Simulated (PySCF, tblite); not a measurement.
**C₆H₁₂BFN₂: geometry, infrared bands and NMR shifts**

Aim: predict the infrared bands and NMR shifts of C₆H₁₂BFN₂ (`N#CC[BH2-][NH2+][C@@H]1C[C@H]1CF`).

The runs use tblite 0.8.0 and PySCF 2.14.0, with density-fitted response routines of our own; the level of theory stands in each step. All values are computed, except where a source is named. Atoms are numbered from 0 throughout.

### 1 The starting structure

22 atoms, charge 0, multiplicity 1; geometry from: force field or distance geometry start.

Bonds of the start (Å): N0–C1 1.15, C1–C2 1.48, C2–B3 1.60, B3–N4 1.51, N4–C5 1.45, C5–C6 1.53, C6–C7 1.51, C7–C8 1.49, C8–F9 1.39, C7–C5 1.51, C2–H10 1.12, C2–H11 1.13, B3–H12 1.22, B3–H13 1.19, N4–H14 1.04, N4–H15 1.06, C5–H16 1.10, C6–H17 1.10, C6–H18 1.12, C7–H19 1.11, C8–H20 1.13, C8–H21 1.08.

### 2 Optimising the geometry with GFN2-xTB

What the job is given:

```
{"job": {"kind": "relax", "xc": "GFN2-xTB", "basis": "xTB"}, "charge": 0, "multiplicity": 1}
N     -2.770200     1.067300    -2.069600
C     -2.911600     0.539400    -1.052500
C     -3.050700    -0.166400     0.246400
B     -1.618900    -0.745300     0.654900
N     -0.616100    -0.372000    -0.410200
C      0.756200    -0.521000     0.035400
C      1.187800     0.679800     0.873000
C      1.786500     0.453000    -0.496000
C      3.242400     0.120100    -0.473300
F      3.669500    -0.084800     0.838100
H     -3.762500    -1.012100     0.097400
H     -3.422000     0.550900     1.030800
H     -1.347300    -0.278000     1.743200
H     -1.741000    -1.925100     0.765500
H     -0.786800    -0.856400    -1.318800
H     -0.737400     0.660900    -0.590700
H      1.042300    -1.525000     0.374100
H      0.537100     1.570300     0.921200
H      1.795900     0.400800     1.769200
H      1.406600     1.037700    -1.362700
H      3.757500     1.074500    -0.801300
H      3.572400    -0.649200    -1.160400
```

Launch:

```
> OMP_NUM_THREADS=1 python probes_run.py task.json out
```

One launch serves the whole session: the jobs run in the order shown.

Output:

```text
step      E/eV     max force
  0    -835.12316    2.717
  1    -835.53064    1.648
  2    -835.59542    5.173
  3    -835.69314    2.576
  4    -835.75724    0.846
  5    -835.79793    0.375
  6    -835.84704    0.923
  7    -835.87234    0.717
  8    -835.89854    0.324
  9    -835.91919    0.299
 10    -835.93440    0.331
 11    -835.94385    0.211
 12    -835.95124    0.152
 13    -835.95789    0.221
 14    -835.96579    0.253
 15    -835.97568    0.251
 16    -835.98596    0.292
 17    -835.99451    0.233
 18    -836.00080    0.189
 19    -836.00514    0.123
 20    -836.00838    0.112
 21    -836.01112    0.100
 22    -836.01356    0.109
 23    -836.01597    0.129
 24    -836.01858    0.118
 25    -836.02125    0.101
 26    -836.02357    0.104
 27    -836.02537    0.085
 28    -836.02688    0.079
 29    -836.02830    0.082
 30    -836.02954    0.068
 31    -836.03056    0.065
 32    -836.03148    0.069
 33    -836.03250    0.073
 34    -836.03363    0.082
 35    -836.03478    0.091
 36    -836.03596    0.085
 37    -836.03729    0.108
 38    -836.03888    0.106
 39    -836.04055    0.091
 40    -836.04207    0.098
 41    -836.04347    0.090
 42    -836.04507    0.111
 43    -836.04699    0.131
 44    -836.04880    0.120
 45    -836.05013    0.082
 46    -836.05118    0.074
 47    -836.05223    0.084
 48    -836.05330    0.073
 49    -836.05419    0.064
 50    -836.05483    0.049
 51    -836.05543    0.054
 52    -836.05624    0.072
 53    -836.05733    0.077
 54    -836.05825    0.132
 55    -836.05890    0.077
 56    -836.05962    0.046
 57    -836.06017    0.046
 58    -836.06068    0.038
 59    -836.06132    0.041
 60    -836.06184    0.044
 61    -836.06219    0.043
 62    -836.06254    0.046
 63    -836.06300    0.050
 64    -836.06356    0.053
 65    -836.06423    0.051
 66    -836.06499    0.056
 67    -836.06589    0.079
 68    -836.06687    0.082
 69    -836.06772    0.056
 70    -836.06837    0.060
 71    -836.06897    0.067
 72    -836.06975    0.102
 73    -836.07083    0.113
 74    -836.07214    0.079
 75    -836.07346    0.105
 76    -836.07420    0.169
 77    -836.07629    0.110
 78    -836.07820    0.090
 79    -836.08117    0.111
 80    -836.08347    0.220
 81    -836.08582    0.142
 82    -836.08972    0.148
 83    -836.09237    0.139
 84    -836.09251    0.185
 85    -836.09597    0.100
 86    -836.09780    0.085
 87    -836.10073    0.158
 88    -836.10167    0.081
 89    -836.10271    0.076
 90    -836.10404    0.069
 91    -836.10491    0.074
 92    -836.10566    0.042
 93    -836.10603    0.048
 94    -836.10635    0.041
 95    -836.10667    0.045
 96    -836.10701    0.038
 97    -836.10729    0.037
 98    -836.10756    0.051
 99    -836.10789    0.042
100    -836.10836    0.061
101    -836.10893    0.052
102    -836.10951    0.063
103    -836.11001    0.048
104    -836.11051    0.056
105    -836.11112    0.062
106    -836.11195    0.092
107    -836.11291    0.092
108    -836.11381    0.077
109    -836.11447    0.069
110    -836.11499    0.080
111    -836.11552    0.070
112    -836.11642    0.069
113    -836.11715    0.086
114    -836.11777    0.066
115    -836.11820    0.043
116    -836.11849    0.042
117    -836.11873    0.048
118    -836.11896    0.043
119    -836.11919    0.033
120    -836.11930    0.028
121    -836.11948    0.026
122    -836.11963    0.022
123    -836.11979    0.020
124    -836.11990    0.019
125    -836.11999    0.021
126    -836.12006    0.023
127    -836.12013    0.022
128    -836.12020    0.021
129    -836.12027    0.017
130    -836.12034    0.016
131    -836.12041    0.016
132    -836.12047    0.012
133    -836.12050    0.010
```

Step by step: (not every step is listed)

```
step  energy from step 0 (eV)  largest force (eV/Å)
   0                   0.0000                2.7173
   1                  -0.4075                1.6483
   2                  -0.4723                5.1727
   3                  -0.5700                2.5756
   4                  -0.6341                0.8459
   5                  -0.6748                0.3745
   6                  -0.7239                0.9229
   7                  -0.7492                0.7171
   8                  -0.7754                0.3243
  20                  -0.8852                0.1120
  32                  -0.9083                0.0690
  44                  -0.9256                0.1204
  56                  -0.9365                0.0459
  68                  -0.9437                0.0817
  80                  -0.9603                0.2198
  92                  -0.9825                0.0421
 104                  -0.9873                0.0564
 116                  -0.9953                0.0425
 128                  -0.9970                0.0211
 129                  -0.9971                0.0168
 130                  -0.9972                0.0159
 131                  -0.9973                0.0156
 132                  -0.9973                0.0117
 133                  -0.9973                0.0099
```

Close pairs (by a distance rule), those that changed most:

```
  bond  before (Å)  after (Å)  change (Å)
 B3–N4       1.510      1.644      +0.135
 C1–C2       1.485      1.421      -0.064
 C2–B3       1.598      1.659      +0.062
C6–H18       1.118      1.078      -0.040
C8–H20       1.133      1.096      -0.037
C2–H11       1.126      1.090      -0.036
N4–H15       1.056      1.022      -0.034
 C5–C6       1.526      1.496      -0.030
```

The next job starts from the end point, and lists it.

### 3 Infrared spectrum with GFN2-xTB

What the job is given:

```
{"job": {"kind": "ir", "xc": "GFN2-xTB", "basis": "xTB"}, "charge": 0, "multiplicity": 1}
N     -2.845667     1.574842    -1.550364
C     -3.071017     0.682789    -0.859597
C     -3.162920    -0.448465    -0.005352
B     -1.735582    -0.631526     0.820253
N     -0.561035    -0.328003    -0.289684
C      0.793579    -0.322294     0.218389
C      1.317954     0.914531     0.876820
C      1.843613     0.503556    -0.470422
C      3.253774    -0.020575    -0.616455
F      3.581427    -0.846525     0.427874
H     -3.399210    -1.323673    -0.616493
H     -3.981099    -0.304940     0.700180
H     -1.605608     0.185012     1.673054
H     -1.584769    -1.749913     1.192120
H     -0.658585    -1.016851    -1.033914
H     -0.795588     0.585319    -0.683407
H      1.081809    -1.276786     0.639213
H      0.670841     1.775404     0.932512
H      1.961145     0.789551     1.733436
H      1.537770     1.092245    -1.327139
H      3.983663     0.797179    -0.613727
H      3.365095    -0.611489    -1.533508
```

Output:

```text
mode    cm-1     km/mol
  1      30.8      9.16
  2      46.2      6.57
  3      70.7      2.07
  4      93.5      0.63
  5     105.4     22.17
  6     157.4     12.47
  7     200.4      8.25
  8     240.7      6.03
  9     289.8      4.45
 10     353.2      8.85
 11     381.9      4.60
 12     442.6      1.97
 13     523.8      5.45
 14     569.6      2.53
 15     653.8      8.01
 16     677.4     17.08
 17     769.5     56.35
 18     803.1      6.03
 19     826.6      0.79
 20     857.3      2.99
 21     884.9      8.28
 22     939.9     42.06
 23     968.8     34.05
 24     980.1     12.22
 25    1002.8     19.22
 26    1032.4      2.70
 27    1039.0     18.58
 28    1056.3     13.96
 29    1066.9     76.74
 30    1077.6      8.07
 31    1089.1      4.65
 32    1102.0     29.92
 33    1108.4     61.60
 34    1143.5     23.94
 35    1190.2    154.50
 36    1197.1     12.11
 37    1201.1    130.94
 38    1213.9      8.19
 39    1235.8      5.45
 40    1238.8     61.68
 41    1296.4     16.60
 42    1323.6     16.96
 43    1402.2      8.12
 44    1442.3      6.61
 45    1444.6      0.72
 46    1476.0     11.45
 47    1498.1     67.77
 48    2368.2    356.39
 49    2489.5    207.33
 50    2499.0    163.34
 51    2925.5     28.26
 52    2938.8     30.96
 53    2950.9     46.60
 54    2999.2     23.03
 55    3050.3     16.53
 56    3074.7      6.18
 57    3106.7      7.74
 58    3125.2      8.06
 59    3290.0     21.30
 60    3335.4      2.97
```

The strongest bands and the atoms that carry them (share of the mass-weighted mode):

```
cm⁻¹  km/mol                                  atoms
1067    76.7           H12 26 %, H11 23 %, H13 11 %
1190   154.5   H14 31 %, N4 14 %, C2 12 %, H10 10 %
1201   130.9  C2 20 %, H10 19 %, H14 19 %, H15 11 %
1239    61.7                     H13 44 %, H12 43 %
1498    67.8                     H15 47 %, H14 41 %
2368   356.4                       C1 60 %, N0 38 %
2490   207.3                               H13 90 %
2499   163.3                               H12 91 %
```

### 4 Nuclear shieldings: PBE0/pcSseg-1

Same as in step 3 but for these lines:

```diff
@@ -1,2 +1,2 @@
-{"job": {"kind": "ir", "xc": "GFN2-xTB", "basis": "xTB"}, "charge": 0, "multiplicity": 1}
+{"job": {"kind": "nmr", "xc": "PBE0", "basis": "pcSseg-1"}, "charge": 0, "multiplicity": 1}
 N     -2.845667     1.574842    -1.550364
```

Level: GIAO PBE0/pcSseg-1 NMR shielding, non-relativistic, gas phase.

Output:

```text
coarse grid: 18256 points
cycle   1  E = -469.2750766689  dE =  1.354e+00  |g| = 6.564e-01  |ddm| = 4.098e+00
cycle   2  E = -469.1849840965  dE =  9.009e-02  |g| = 9.822e-01  |ddm| = 1.435e+00
cycle   3  E = -469.3633989398  dE = -1.784e-01  |g| = 2.211e-01  |ddm| = 8.290e-01
cycle   4  E = -469.3734903700  dE = -1.009e-02  |g| = 7.992e-02  |ddm| = 2.004e-01
cycle   5  E = -469.3747266083  dE = -1.236e-03  |g| = 1.879e-02  |ddm| = 6.372e-02
cycle   6  E = -469.3747921562  dE = -6.555e-05  |g| = 4.429e-03  |ddm| = 1.756e-02
cycle   7  E = -469.3747960157  dE = -3.860e-06  |g| = 1.048e-03  |ddm| = 4.144e-03
final grid: 176512 points
cycle   8  E = -469.4354688637  dE = -7.805e-05  |g| = 9.732e-03  |ddm| = 4.296e-02
cycle   9  E = -469.4354628300  dE =  6.034e-06  |g| = 1.149e-02  |ddm| = 1.817e-02
cycle  10  E = -469.4354921195  dE = -2.929e-05  |g| = 1.250e-03  |ddm| = 9.392e-03
cycle  11  E = -469.4354923633  dE = -2.438e-07  |g| = 3.434e-04  |ddm| = 1.178e-03
cycle  12  E = -469.4354923740  dE = -1.070e-08  |g| = 2.240e-04  |ddm| = 3.422e-04
cycle  13  E = -469.4354923843  dE = -1.034e-08  |g| = 5.440e-05  |ddm| = 1.707e-04
cycle  14  E = -469.4354923849  dE = -5.920e-10  |g| = 1.149e-05  |ddm| = 4.909e-05
converged SCF energy = -469.4354923849

GIAO shielding tensors (ppm)
atom      isotropic    diamagn.    paramagn.     s11        s22        s33       span
  0 N      -19.544     342.318    -361.862   -188.218   -161.129    290.715    478.933
  1 C       54.492     265.792    -211.301    -68.171    -57.127    288.773    356.944
  2 C      183.725     255.748     -72.023    169.560    182.362    199.252     29.692
  3 B      120.642     188.513     -67.871    109.588    116.079    136.261     26.672
  4 N      195.956     324.866    -128.910    173.966    190.770    223.132     49.166
  5 C      154.913     247.221     -92.308    120.500    137.606    206.632     86.132
  6 C      176.195     253.712     -77.517    146.842    177.572    204.171     57.329
  7 C      164.068     258.446     -94.378    131.312    153.711    207.181     75.870
  8 C      104.825     236.293    -131.468     73.669     86.387    154.418     80.749
  9 F      439.202     476.546     -37.344    403.961    438.856    474.788     70.827
 10 H       30.411      29.966       0.445     25.901     28.137     37.195     11.295
 11 H       30.235      27.305       2.930     25.505     27.233     37.967     12.463
 12 H       29.640      32.577      -2.936     25.143     30.362     33.416      8.273
 13 H       29.539      31.966      -2.428     26.116     29.858     32.641      6.525
 14 H       28.624      36.210      -7.585     20.975     27.907     36.991     16.017
 15 H       28.363      39.087     -10.724     19.589     27.427     38.074     18.485
 16 H       28.989      32.696      -3.707     21.624     29.209     36.133     14.509
 17 H       30.738      33.668      -2.929     25.424     28.112     38.679     13.255
 18 H       30.501      32.349      -1.848     24.698     27.411     39.395     14.697
 19 H       30.887      34.803      -3.917     24.634     29.611     38.415     13.781
 20 H       26.772      26.073       0.699     21.952     26.402     31.962     10.010
 21 H       26.632      27.453      -0.822     22.046     26.566     31.283      9.237
```

It took 2.1 min on 1 thread of Intel Xeon at 2.50GHz, shared host; peak memory 1.1 GiB.

The references, computed at this level on geometries of the same kind, shield at (ppm): ¹H TMS 31.72, ¹³C TMS 186.9, ¹⁹F CFCl3 170.9, ¹⁵N NH3 267.7, ¹¹B BF3·OEt2 100.1. Their shielding less the atom's gives the shift. The references are single molecules in the gas phase, so shifts against H2O, NH3, PH3, H3PO4 or CFCl3 are not on the usual liquid scales and can be off by tens of ppm.

```
atoms                                         environment  σ (ppm)  δ (ppm)  δ scaled to CDCl3
   C1                                      nitrile carbon     54.5    132.4              127.3
   C8                                 sp3 CH2 bonded to F    104.8     82.1               78.2
   C5                          three-membered-ring carbon    154.9     32.0               29.3
   C7                          three-membered-ring carbon    164.1     22.9               20.4
   C6                          three-membered-ring carbon    176.2     10.7                8.6
   C2                 sp3 CH2 bonded to B, α to a nitrile    183.7      3.2                1.2
  H21                  hydrogen on an sp3 CH2 bonded to F    26.63     5.09               4.90
  H20                  hydrogen on an sp3 CH2 bonded to F    26.77     4.95               4.77
  H15      hydrogen on a donor nitrogen of a Lewis adduct    28.36     3.35                  –
  H14      hydrogen on a donor nitrogen of a Lewis adduct    28.62     3.09                  –
  H16            hydrogen on a three-membered-ring carbon    28.99     2.73               2.68
  H13                  hydrogen on a boron bonded to C, N    29.54     2.18                  –
  H12                  hydrogen on a boron bonded to C, N    29.64     2.08                  –
  H11  hydrogen on an sp3 CH2 bonded to B, α to a nitrile    30.23     1.48               1.50
  H10  hydrogen on an sp3 CH2 bonded to B, α to a nitrile    30.41     1.31               1.34
  H18            hydrogen on a three-membered-ring carbon    30.50     1.22               1.25
  H17            hydrogen on a three-membered-ring carbon    30.74     0.98               1.03
  H19            hydrogen on a three-membered-ring carbon    30.89     0.83               0.89
   N0                                    nitrile nitrogen    -19.5    287.3                  –
   N4                    donor nitrogen of a Lewis adduct    196.0     71.8                  –
   B3                           boron bonded to C, N, 2 H    120.6    -20.6                  –
   F9                           fluorine on an sp3 carbon    439.2   -268.3                  –
```

The scaled column applies a straight-line fit of computed shieldings to shifts measured in CDCl3, and one for carbons that bear F (root-mean-square error 0.16 ppm for H, 1.9 ppm for C).

The run also stored atomic charges by several schemes (e):

```
atoms  Mulliken    IAO  Hirshfeld  ESP fit
   N0     -0.31  -0.32      -0.27    -0.56
   C1      0.00   0.15       0.08     0.43
   C2     -0.38  -0.44      -0.13    -0.54
   B3      0.08  -0.19      -0.02     0.34
   N4     -0.39  -0.27      -0.04    -0.47
   C5     -0.03  -0.04       0.02    -0.02
   C6     -0.11  -0.29      -0.08    -0.44
   C7     -0.37  -0.17      -0.05    -0.05
   C8      0.26   0.05       0.03     0.05
   F9     -0.33  -0.33      -0.10    -0.22
```

Mayer bond orders: N0–C1 2.97, C1–C2 1.06, C2–B3 0.81, B3–N4 0.61, N4–C5 0.93, C5–C6 0.96, C6–C7 0.93, C7–C8 1.02, C8–F9 0.89, C7–C5 0.91.

Ring of atoms C5, C6, C7: NICS(0) -42.5, NICS(1) -8.5, NICS(1)zz -22.0 ppm (means of both faces).

The two faces differ (NICS(1)zz -25.0 and -19.1 ppm).

In rings of three or four atoms NICS is ruled by the nearby σ bonds, so it says little on aromaticity.

### 5 Results

| quantity | value |
| --- | --- |
| strongest single infrared mode (GFN2-xTB) | 2368 cm⁻¹, 356 km/mol |
| zero-point energy (GFN2-xTB) | 111.4 kcal/mol |
| ¹³C shifts against TMS (PBE0/pcSseg-1) | 132.4, 82.1, 32.0, 22.9, 10.7, 3.2 ppm |
| ¹H shifts against TMS (PBE0/pcSseg-1) | 5.09, 4.95, 3.35, 3.09, 2.73, 2.18, 2.08, 1.48, 1.31, 1.22, 0.98, 0.83 ppm |
| ¹⁵N shifts against NH3 (PBE0/pcSseg-1) | 287.3, 71.8 ppm |
| ¹¹B shifts against BF3·OEt2 (PBE0/pcSseg-1) | -20.6 ppm |
| ¹⁹F shifts against CFCl3 (PBE0/pcSseg-1) | -268.3 ppm |

In words: Over 133 steps the energy fell by 0.997 eV; of the close pairs, B3–N4 changed most, 1.510 to 1.644 Å. All 60 modes are real, so the xTB geometry is a minimum. The strongest single mode, at 2368 cm⁻¹, moves mainly C1 and N0. Unscaled tight-binding wavenumbers are off by several per cent, some by more. Its intensities can rank the bands wrongly. At PBE0/pcSseg-1: Shielding is most anisotropic at N0 (span 479 ppm, paramagnetic term -362 ppm).
